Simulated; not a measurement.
# Hf2SiO6: a trial structure relaxed, part 2 of 3

Where does this trial cell of Hf2SiO6 go when cell and atoms are let free?

DFT PBE, scalar-relativistic, plane waves, PAW.

### Step 3. Coarse relaxation

Input file input.yaml:

```yaml
crystal:
  lattice:
    - [4.20234129, -2.42622288, 0.0]
    - [4.20234129, 2.42622288, 0.0]
    - [0.0, 0.0, 5.33808912]
  atoms:
    - { symbol: Hf, position: [0.0, 0.46972999, 0.66666667] }
    - { symbol: Hf, position: [0.53027001, 0.0, 0.33333333] }
    - { symbol: Si, position: [0.46972999, 0.53027001, 0.0] }
    - { symbol: O, position: [0.73242, 0.41354001, 0.78557998] }
    - { symbol: O, position: [0.85404, 0.73242, 0.45224665] }
    - { symbol: O, position: [0.41354001, 0.85404, 0.11891331] }
    - { symbol: O, position: [0.58645999, 0.26758, 0.21442002] }
    - { symbol: O, position: [0.26758, 0.14596, 0.54775335] }
    - { symbol: O, position: [0.14596, 0.58645999, 0.88108669] }
basis:
  ecutwfc: 420
kpoints:
  mp_grid: { grid: [6, 6, 4] }
hamiltonian:
  xc: pbe
scf:
  occupations: { method: gaussian, width: 0.1 }
  lower_state_search: "off"
output:
  forces: true
  stress: true
  eigenvalues: true
relax:
  adjacent_minimum: "off"
  f_tol: 0.04
  max_steps: 70
  cell: { stress_tol: 0.4 }
```

Started as:

```bash
$ dft run input.yaml --threads 1 --pin off --max-ram 2560MiB --backend cpu --events-out ev --progress --plain --runs-dir out
```

What it wrote:

```text
Warning: RAYON_NUM_THREADS=1 ignored (pool sized by the plan → 1); use --threads N
Engine: dft, aarch64-unknown-linux-gnu
Pseudopotentials: kind: paw
Pseudopotential: Hf, paw, valence charge 26, recommended cutoff 420 eV (normal), Hf.paw
Pseudopotential: Si, paw, valence charge 4, recommended cutoff 420 eV (normal), Si.paw
Pseudopotential: O, paw, valence charge 6, recommended cutoff 420 eV (normal), O.paw
Functional definition: PBE
  parameter kappa = 0.804
  parameter beta = 0.06672455060314922
  exchange = pbe_x(kappa = kappa, mu = beta*pi^2/3)
  correlation = pbe_c(beta = beta)
Crystal: 9 atoms, lattice volume = 108.852 Å³
Basis set: ecut = 420 eV, 2111 PW (Γ), exchange–correlation on 72×72×72 points (8 copies of the dense FFT grid, shifted against one another)
Bands: 56, of which v1, the nominal top of the filled ones, is band 46 counted from 1 (45 counted from 0)
Symmetry: 2 space group operations
Space group: C2 (ITA 5), of the structure as read, at distance tolerance 4.8e-5 Å
k-points: 47 of 144 (time reversal used)
Non-local potential: Hf, projectors of the file, l = 0: 3, l = 1: 2, l = 2: 2, l = 3: 3
Non-local potential: Si, projectors of the file, l = 0: 2, l = 1: 2, l = 2: 2
Non-local potential: O, projectors of the file, l = 0: 2, l = 1: 2, l = 2: 1
PAW form: soft (Blöchl's): semilocal exchange-correlation on the pseudo side does not see the compensation charge
PAW one-centre angular grid: Hf, 590 points (default); XC on 64 Gauss nodes
PAW one-centre angular grid: Si, 110 points (default); XC on 64 Gauss nodes
PAW one-centre angular grid: O, 110 points (default); XC on 64 Gauss nodes
Initial density: superposition of atomic densities (neutral atoms: chi_scale 0, normalization atom), corrected by the library's trained network
Initial wavefunctions: pseudopotential atomic-orbital guess
Functional: x = pbe(κ = 0.804, μ = 0.2195149727645171), c = pbe(β = 0.06672455060314922)
SCF iter   1: F=—  HF=-35468.684781 eV  |F-HF|=—  |Δ(HF+E_count)|=         —  Δρ=1.36e-2  dr2=1.10e-1  ethr=1.77e-3  ⟨swp⟩=6.1  Hψ=12183  notcnv=0  defer=4
preconditioner: auto → Resta (q_TF=auto, 2.653 Å⁻¹)  ε∞=4.1  [insulator: Δε(μ)=4.778 eV  Ē_g=18.840 eV  σ=0.100 eV  W_gap=1.00  n_scr=28 (ndim 8)  ℏωp=33.4 eV  f_vac=0.238  D(μ)=0.00/eV (n_scr^D=0)  ε∞_Penn≈4.1]
SCF iter   2: F=—  HF=-35468.763321 eV  |F-HF|=—  |Δ(HF+E_count)|=   7.85e-2  Δρ=7.27e-3  dr2=3.66e-2  ethr=1.20e-4  ⟨swp⟩=2.0  Hψ=4803  notcnv=0  defer=147
SCF iter   3: F=—  HF=-35468.811615 eV  |F-HF|=—  |Δ(HF+E_count)|=   4.83e-2  Δρ=2.67e-3  dr2=4.31e-3  ethr=3.98e-5  ⟨swp⟩=2.0  Hψ=4970  notcnv=0  defer=147
SCF iter   4: F=—  HF=-35468.813545 eV  |F-HF|=—  |Δ(HF+E_count)|=   1.93e-3  Δρ=8.71e-4  dr2=8.09e-4  ethr=4.68e-6  ⟨swp⟩=2.0  Hψ=4644  notcnv=0  defer=145
SCF iter   5: F=—  HF=-35468.814805 eV  |F-HF|=—  |Δ(HF+E_count)|=   1.26e-3  Δρ=5.65e-4  dr2=2.48e-4  ethr=8.79e-7  ⟨swp⟩=2.0  Hψ=4648  notcnv=0  defer=145
SCF iter   6: F=—  HF=-35468.814852 eV  |F-HF|=—  |Δ(HF+E_count)|=   4.67e-5  Δρ=1.20e-4  dr2=1.80e-5  ethr=2.69e-7  ⟨swp⟩=2.0  Hψ=4251  notcnv=0  defer=145
SCF iter   7: F=—  HF=-35468.814941 eV  |F-HF|=—  |Δ(HF+E_count)|=   8.89e-5  Δρ=6.50e-5  dr2=4.59e-6  ethr=1.95e-8  ⟨swp⟩=2.0  Hψ=4648  notcnv=0  defer=145
SCF iter   8: F=—  HF=-35468.814945 eV  |F-HF|=—  |Δ(HF+E_count)|=   3.87e-6  Δρ=3.07e-5  dr2=7.76e-7  ethr=4.99e-9  ⟨swp⟩=2.0  Hψ=4272  notcnv=0  defer=145
SCF iter   9: F=-35468.814945 eV  HF=-35468.814945 eV  |F-HF|=6.42e-8  |Δ(HF+E_count)|=   4.67e-9  Δρ=6.55e-6  dr2=4.59e-8  ethr=1.09e-10  ⟨swp⟩=9.2  Hψ=13550  notcnv=0
SCF 1 converged in 9 iterations: F = -35468.814945 eV  dr2 = 4.59e-8
relax step   1: F+E_penalty+E_count = -35468.81494467 eV  Δ(F+E_penalty+E_count) = +0.000e0 eV  max|allowed force component| = 1.947e1 eV/Å  Δτ_max = 0.0000 Å  P = +157.818 GPa  Ω = 108.852 Å³  (9 SCF iters, dr2 threshold 1.00e-7 eV, accepted)
[... from here on, the SCF cycles and remarks between the steps are left out ...]
relax step   2: F+E_penalty+E_count = -35487.41641939 eV  Δ(F+E_penalty+E_count) = -1.860e1 eV  max|allowed force component| = 6.756e0 eV/Å  Δτ_max = 0.1175 Å  P = +69.746 GPa  Ω = 124.638 Å³  energy of the carried Pulay correction = -2.323e-1 eV  (9 SCF iters, dr2 threshold 9.00e-7 eV, accepted)
relax step   3: F+E_penalty+E_count = -35493.71244225 eV  Δ(F+E_penalty+E_count) = -6.296e0 eV  max|allowed force component| = 1.903e0 eV/Å  Δτ_max = 0.1299 Å  P = +23.961 GPa  Ω = 138.350 Å³  energy of the carried Pulay correction = -4.101e-1 eV  (10 SCF iters, dr2 threshold 9.00e-7 eV, accepted)
relax step   4: F+E_penalty+E_count = -35494.84054117 eV  Δ(F+E_penalty+E_count) = -1.128e0 eV  max|allowed force component| = 6.419e-1 eV/Å  Δτ_max = 0.1789 Å  P = +4.020 GPa  Ω = 144.360 Å³  energy of the carried Pulay correction = -4.821e-1 eV  (9 SCF iters, dr2 threshold 9.00e-7 eV, accepted)
relax step   5: F+E_penalty+E_count = -35494.96597146 eV  Δ(F+E_penalty+E_count) = -1.254e-1 eV  max|allowed force component| = 4.911e-1 eV/Å  Δτ_max = 0.2000 Å  P = -1.473 GPa  Ω = 146.222 Å³  energy of the carried Pulay correction = -5.037e-1 eV  (9 SCF iters, dr2 threshold 9.00e-7 eV, accepted)
relax step   6: F+E_penalty+E_count = -35495.05142520 eV  Δ(F+E_penalty+E_count) = -8.545e-2 eV  max|allowed force component| = 4.852e-1 eV/Å  Δτ_max = 0.0992 Å  P = +0.309 GPa  Ω = 140.358 Å³  energy of the carried Pulay correction = -4.346e-1 eV  (8 SCF iters, dr2 threshold 9.00e-7 eV, accepted)
relax step   7: F+E_penalty+E_count = -35495.04702170 eV  Δ(F+E_penalty+E_count) = +4.403e-3 eV  max|allowed force component| = 1.773e-1 eV/Å  Δτ_max = 0.0504 Å  P = +0.412 GPa  Ω = 142.549 Å³  energy of the carried Pulay correction = -4.608e-1 eV  (7 SCF iters, dr2 threshold 9.00e-7 eV, accepted)
relax step   8: F+E_penalty+E_count = -35495.04541301 eV  Δ(F+E_penalty+E_count) = +1.609e-3 eV  max|allowed force component| = 5.263e-2 eV/Å  Δτ_max = 0.0368 Å  P = -0.020 GPa  Ω = 143.172 Å³  energy of the carried Pulay correction = -4.682e-1 eV  (7 SCF iters, dr2 threshold 9.00e-7 eV, accepted)
relax step   9: F+E_penalty+E_count = -35495.03909232 eV  Δ(F+E_penalty+E_count) = +6.321e-3 eV  max|allowed force component| = 6.166e-2 eV/Å  Δτ_max = 0.0561 Å  P = -0.100 GPa  Ω = 143.766 Å³  energy of the carried Pulay correction = -4.752e-1 eV  (7 SCF iters, dr2 threshold 1.73e-7 eV, accepted)
relax step  10: F+E_penalty+E_count = -35495.04520106 eV  Δ(F+E_penalty+E_count) = -6.109e-3 eV  max|allowed force component| = 3.196e-2 eV/Å  Δτ_max = 0.0128 Å  P = +0.025 GPa  Ω = 143.340 Å³  energy of the carried Pulay correction = -4.701e-1 eV  (7 SCF iters, dr2 threshold 2.38e-7 eV, accepted)
relax step  11: F+E_penalty+E_count = -35495.58438547 eV  Δ(F+E_penalty+E_count) = -5.392e-1 eV  max|allowed force component| = 4.198e-2 eV/Å  Δτ_max = 0.0000 Å  P = +3.319 GPa  Ω = 143.340 Å³  stress off target by 3.76e0 GPa  SCF on the basis re-selected at this cell (its energy is not comparable with the rows above)  (8 SCF iters)
relax step  12: F+E_penalty+E_count = -35495.72155707 eV  Δ(F+E_penalty+E_count) = -1.372e-1 eV  max|allowed force component| = 5.007e-2 eV/Å  Δτ_max = 0.1099 Å  P = +1.856 GPa  Ω = 152.524 Å³  energy of the carried Pulay correction = -2.998e-2 eV  (9 SCF iters, dr2 threshold 9.00e-7 eV, accepted)
relax step  13: F+E_penalty+E_count = -35495.76600182 eV  Δ(F+E_penalty+E_count) = -4.444e-2 eV  max|allowed force component| = 1.336e-1 eV/Å  Δτ_max = 0.1927 Å  P = -0.525 GPa  Ω = 166.765 Å³  energy of the carried Pulay correction = -8.099e-2 eV  (9 SCF iters, dr2 threshold 9.00e-7 eV, accepted)
relax step  14: F+E_penalty+E_count = -35495.76269542 eV  Δ(F+E_penalty+E_count) = +3.306e-3 eV  max|allowed force component| = 5.633e-2 eV/Å  Δτ_max = 0.0447 Å  P = +0.164 GPa  Ω = 168.125 Å³  energy of the carried Pulay correction = -8.612e-2 eV  (7 SCF iters, dr2 threshold 9.00e-7 eV, accepted)
relax step  15: F+E_penalty+E_count = -35495.76900344 eV  Δ(F+E_penalty+E_count) = -6.308e-3 eV  max|allowed force component| = 1.057e-2 eV/Å  Δτ_max = 0.0176 Å  P = -0.004 GPa  Ω = 167.502 Å³  energy of the carried Pulay correction = -8.376e-2 eV  (7 SCF iters, dr2 threshold 4.71e-7 eV, accepted)
relax step  16: F+E_penalty+E_count = -35495.94352303 eV  Δ(F+E_penalty+E_count) = -1.745e-1 eV  max|allowed force component| = 1.463e-2 eV/Å  Δτ_max = 0.0000 Å  P = +1.309 GPa  Ω = 167.502 Å³  stress off target by 1.78e0 GPa  SCF on the basis re-selected at this cell (its energy is not comparable with the rows above)  (7 SCF iters)
relax step  17: F+E_penalty+E_count = -35495.96608598 eV  Δ(F+E_penalty+E_count) = -2.256e-2 eV  max|allowed force component| = 1.017e-1 eV/Å  Δτ_max = 0.1578 Å  P = +0.418 GPa  Ω = 178.266 Å³  energy of the carried Pulay correction = -3.778e-2 eV  (9 SCF iters, dr2 threshold 9.00e-7 eV, accepted)
relax step  18: F+E_penalty+E_count = -35495.88952838 eV  Δ(F+E_penalty+E_count) = +7.656e-2 eV  max|allowed force component| = 4.421e-1 eV/Å  Δτ_max = 0.1590 Å  P = -2.012 GPa  Ω = 189.017 Å³  energy of the carried Pulay correction = -9.639e-2 eV  (9 SCF iters, dr2 threshold 8.34e-7 eV, rejected (line search))
relax step  19: F+E_penalty+E_count = -35495.95759058 eV  Δ(F+E_penalty+E_count) = +8.495e-3 eV  max|allowed force component| = 3.026e-2 eV/Å  Δτ_max = 0.0795 Å  P = +0.130 GPa  Ω = 182.522 Å³  energy of the carried Pulay correction = -5.832e-2 eV  (10 SCF iters, accepted)
relax step  20: F+E_penalty+E_count = -35495.92985173 eV  Δ(F+E_penalty+E_count) = +2.774e-2 eV  max|allowed force component| = 1.239e-1 eV/Å  Δτ_max = 0.0975 Å  P = -0.869 GPa  Ω = 187.371 Å³  energy of the carried Pulay correction = -8.638e-2 eV  (10 SCF iters, accepted)
relax step  21: F+E_penalty+E_count = -35495.94082220 eV  Δ(F+E_penalty+E_count) = -1.097e-2 eV  max|allowed force component| = 7.103e-3 eV/Å  Δτ_max = 0.0243 Å  P = -0.017 GPa  Ω = 186.430 Å³  energy of the carried Pulay correction = -8.060e-2 eV  (7 SCF iters, dr2 threshold 9.00e-7 eV, accepted)
relax step  22: F+E_penalty+E_count = -35496.02811813 eV  Δ(F+E_penalty+E_count) = -8.730e-2 eV  max|allowed force component| = 7.497e-3 eV/Å  Δτ_max = 0.0000 Å  P = +0.109 GPa  Ω = 186.430 Å³  stress off target by 1.88e-1 GPa  SCF on the basis re-selected at this cell (its energy is not comparable with the rows above)  (6 SCF iters)
basis re-selected at this cell: Δ(F+E_penalty+E_count) = -8.730e-2 eV, ΔP = +0.126 GPa vs the last step (what re-selecting the basis moved, of the pressure what is left beyond the Pulay correction that the steps carried, after the strain that the cell walked since its last selection, with what the two solves' SCF thresholds leave and, on support functions, any second-order correction that the steps lacked; it is no measure of the basis error at this ecutwfc). This SCF's stress stands 1.88e-1 GPa from its target on what of the cell is left free (relax.cell.stress_tol is 4.00e-1 GPa) and its largest allowed force component is 7.50e-3 eV/Å (relax.f_tol is 4.00e-2 eV/Å): within both
SCF converged after 6 iterations
Free energy (F): -35496.028118 eV
Harris-Foulkes:  -35496.028118 eV  (|F-HF|=1.96e-9)
Internal energy: -35496.028118 eV  (E = F + TS)
E sigma→0 (E₀):  -35496.028118 eV
Fermi energy:    4.902731 eV
--- Per-component energies (eV) ---
  E_band       = -876.512970
  E_kinetic    = 1941.442142
  E_local      = -20302.446115  (includes V_loc(G=0)·N_el)
  E_nonlocal   = -2172.467732
  E_hartree    = 9086.834451
  E_xc         = -1096.475377
  E_vxc        = -1141.461886  (∫ρ·V_xc dr)
  E_paw        = -15320.238779  (= ΣΔE_a)
  E_vpaw       = 2624.731233  (= ΣTr[D̂ρ^β])
  E_aug_tail   = 0.015062  (compensation charges beyond the density's cutoff)
  E_ewald      = -7632.691771
  E_smearing   = -0.000000  (= −TS)
  E_closure    = 0.000000  (closes the sum)
  Σ components = -35496.028118   (vs F -35496.028118, Δ=0.00e0)
--- Forces (eV/Å), atoms counted from 1 ---
  atom   1  Hf     0.00001063     0.00156287     0.00164928
  atom   2  Hf    -0.00001063     0.00156287    -0.00164928
  atom   3  Si     0.00000000    -0.00749680    -0.00000000
  atom   4  O      0.00117336     0.00423585     0.00579116
  atom   5  O     -0.00050233    -0.00126380     0.00144011
  atom   6  O     -0.00458254    -0.00078422    -0.00030839
  atom   7  O     -0.00117336     0.00423585    -0.00579116
  atom   8  O      0.00050233    -0.00126380    -0.00144011
  atom   9  O      0.00458254    -0.00078422     0.00030839
  max |Σ_I F_I| component: 4.59e-6 eV/Å
--- Stress (GPa, compression-positive) ---
        0.130238       0.000000       0.069340
        0.000000       0.092383      -0.000000
        0.069347      -0.000000       0.104321
  P = ⅓ Tr σ = 0.1090 GPa (1.090 kbar)
--- Band table (eV; the first three rows and the last of 47) ---
  k-point 0: bands = ["-57.0395", "-57.0367", "-26.0504", "-26.0156", "-25.9832", "-25.9728", "-25.9034", "-25.8476", "-15.0483", "-13.7766", "-13.5908", "-13.5565", "-13.0657", "-12.6663", "-6.9621", "-6.9437", "-6.9207", "-6.9047", "-6.9035", "-6.9012", "-6.8970", "-6.8928", "-6.8923", "-6.8864", "-6.8791", "-6.8753", "-6.8436", "-6.8161", "-3.3541", "-1.3152", "-1.2145", "-0.9742", "-0.1911", "-0.0105", "0.3012", "0.3726", "0.5062", "0.6654", "1.2469", "1.4637", "1.7671", "1.8033", "1.9489", "2.2846", "2.3722", "2.3853", "7.2120", "8.2853", "8.8075", "9.0729", "9.1452", "9.7282", "9.7855", "9.9627", "10.7000", "10.9998"]
[... 3 lines left out ...]
--- Relaxed structure (19 steps of the walk, 18 accepted, 3 SCFs on fresh bases) ---
  F+E_penalty+E_count = -35496.02811813 eV   max|allowed force component| = 7.497e-3 eV/Å   (the final SCF, on the basis selected at the relaxed cell)
  cell:  # Å, volume = 186.4301 Å³
    - [4.866705192141222, -3.000258862758314, -0.04528287888233044]
    - [4.866705192141222, 3.000258862758314, -0.04528287888233044]
    - [-0.05752127835482061, 0.0, 6.3845269693889115]
  atoms:
    - { symbol: Hf, position: [-0.005865819283391282, 0.4907073269068968, 0.6788924206875141] }
    - { symbol: Hf, position: [0.5092926730931032, 0.005865819283391377, 0.3211075793124858] }
    - { symbol: Si, position: [0.497293636122541, 0.502706363877459, -8.673617379884035e-19] }
    - { symbol: O, position: [0.7365297330065362, 0.42747412070532465, 0.8343690163916062] }
    - { symbol: O, position: [0.8051986579294955, 0.7940842029691083, 0.5013736226718707] }
    - { symbol: O, position: [0.44942207475941764, 0.7703126319532697, 0.12798249862142996] }
    - { symbol: O, position: [0.5725258792946756, 0.2634702669934638, 0.16563098360839373] }
    - { symbol: O, position: [0.2059157970308919, 0.1948013420705046, 0.49862637732812953] }
    - { symbol: O, position: [0.22968736804673043, 0.5505779252405828, 0.8720175013785703] }
```

It took 31 min on 1 thread of Arm Neoverse N1, shared host; peak memory 0.63 GiB.

Step by step:

```csv
step,E - E(step 1) (eV/cell),largest force component (eV/Å),pressure (GPa),volume (Å³)
1,0.0000,19.4686,157.82,108.85
2,-18.6015,6.7559,69.75,124.64
3,-24.8975,1.9028,23.96,138.35
4,-26.0256,0.6419,4.02,144.36
5,-26.1510,0.4911,-1.47,146.22
6,-26.2365,0.4852,0.31,140.36
7,-26.2321,0.1773,0.41,142.55
8,-26.2305,0.0526,-0.02,143.17
9,-26.2241,0.0617,-0.10,143.77
10,-26.2303,0.0320,0.02,143.34
11,-26.7694,0.0420,3.32,143.34
12,-26.9066,0.0501,1.86,152.52
13,-26.9511,0.1336,-0.53,166.77
14,-26.9477,0.0563,0.16,168.12
15,-26.9541,0.0106,0.00,167.50
16,-27.1286,0.0146,1.31,167.50
17,-27.1511,0.1017,0.42,178.27
18,-27.0746,0.4421,-2.01,189.02
19,-27.1426,0.0303,0.13,182.52
20,-27.1149,0.1239,-0.87,187.37
21,-27.1259,0.0071,-0.02,186.43
22,-27.2132,0.0075,0.11,186.43
```

Step 1 is the start. Steps 11, 16, 22 each repeat the geometry before them on a plane-wave basis chosen anew, so the energy can jump there without any move. Step 18 was tried and not accepted. The walk judges its steps with a correction for the finite basis (Pulay term) that this column leaves out, so accepted steps can climb here and lower ones be refused.

Lengths and angles in the start's conventional setting:

|  | before | after | change |
| --- | --- | --- | --- |
| a (Å) | 8.405 | 9.734 | +15.8 % |
| b (Å) | 4.852 | 6.001 | +23.7 % |
| c (Å) | 5.338 | 6.385 | +19.6 % |
| β (°) | 90.00 | 91.05 | +1.2 % |
| volume (Å³/atom) | 12.09 | 20.71 | +71.3 % |
| shortest distance (Å) | 1.587 | 1.636 | +3.1 % |
| space group (0.01 Å) | C2 | C2 | same |

Forces and stress were held to the start's 2 operations: a distortion of lower symmetry was not tested.

[end of part 2 of 3]
